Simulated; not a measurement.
# TiPO4: the cost of one run

Computed with an electronic-structure code (DFT PBE+U (U_eff = 3 eV on Ti 3d), scalar-relativistic, plane waves, PAW, unless a step's input says otherwise).

## (1) Starting point

It takes space group Cmcm (No. 63, orthorhombic). Conventional cell: a = 5.309 Å, b = 8.035 Å, c = 6.653 Å, α = 90.00°, β = 90.00°, γ = 90.00°. Around Ti (site symmetry 2/m) lie 6 O at 1.97 to 2.18 Å. Around P (site symmetry m2m) lie 4 O at 1.53 to 1.57 Å. O (site symmetry m) is surrounded by 1 P at 1.57 Å and 2 Ti at 2.18 Å. Around O (site symmetry m) lie 1 P at 1.53 Å and 1 Ti at 1.97 Å.

Coordinates:

```cif
data_structure
_symmetry_space_group_name_H-M 'Cmcm'
_symmetry_Int_Tables_number 63
_cell_length_a 5.3088
_cell_length_b 8.0354
_cell_length_c 6.6529
_cell_angle_alpha 90.000
_cell_angle_beta 90.000
_cell_angle_gamma 90.000
_cell_volume 283.80
loop_
_atom_site_label
_atom_site_type_symbol
_atom_site_symmetry_multiplicity
_atom_site_Wyckoff_symbol
_atom_site_fract_x
_atom_site_fract_y
_atom_site_fract_z
_atom_site_occupancy
Ti1 Ti 4 a 0.00000 0.00000 0.00000 1
P1 P 4 c 0.50000 0.84680 0.25000 1
O1 O 8 g 0.74354 0.95822 0.25000 1
O2 O 8 f 0.50000 0.73986 0.05893 1
```

An earlier run at PBE+U (U_eff = 3 eV on Ti 3d) left this cell at 11.825 Å³/atom and 0.02 GPa (4×4×4 mesh).

## (2) Coarse mesh, to find the state of the open shells

input.yaml reads:

```yaml
crystal:
  lattice:
    - [2.6544052705, -4.0176905326, 0.0]
    - [2.6544052705, 4.0176905326, 0.0]
    - [0.0, 0.0, 6.6529362271]
  atoms:
    - { symbol: Ti, position: [0.0, 0.0, 0.0], spin: 1.0 }
    - { symbol: Ti, position: [0.0, 0.0, 0.5], spin: -1.0 }
    - { symbol: P, position: [0.6532023846, 0.3467976154, 0.25] }
    - { symbol: P, position: [0.3467976154, 0.6532023846, 0.75] }
    - { symbol: O, position: [0.785313661, 0.7017616174, 0.25] }
    - { symbol: O, position: [0.214686339, 0.2982383826, 0.75] }
    - { symbol: O, position: [0.7017616174, 0.785313661, 0.75] }
    - { symbol: O, position: [0.2982383826, 0.214686339, 0.25] }
    - { symbol: O, position: [0.7601392605, 0.2398607395, 0.0589331254] }
    - { symbol: O, position: [0.2398607395, 0.7601392605, 0.5589331254] }
    - { symbol: O, position: [0.2398607395, 0.7601392605, 0.9410668746] }
    - { symbol: O, position: [0.7601392605, 0.2398607395, 0.4410668746] }
basis:
  ecutwfc: 420
  ecutrho_ratio: 4
kpoints:
  mp_grid: { grid: [3, 3, 2] }
hamiltonian:
  xc: pbe
  hubbard: { sites: [{ species: Ti, l: d, u_eff: 3.0 }] }
scf:
  occupations: { method: gaussian, width: 0.05 }
output:
  forces: true
  stress: true
  eigenvalues: true
  populations: true
  hubbard: { sites: [{ species: Ti, l: d }] }
magnetization:
  spin_polarized: true
```

On the command line:

```bash
$ dft run input.yaml --threads 4 --pin off --max-ram 10240MiB --backend cpu --events-out ev --progress --plain --runs-dir out
```

Q: Estimate wall time and peak memory on 4 threads of AMD EPYC 7R43 (Zen 3), shared host.

About 28 s, with a peak of 0.84 GiB.
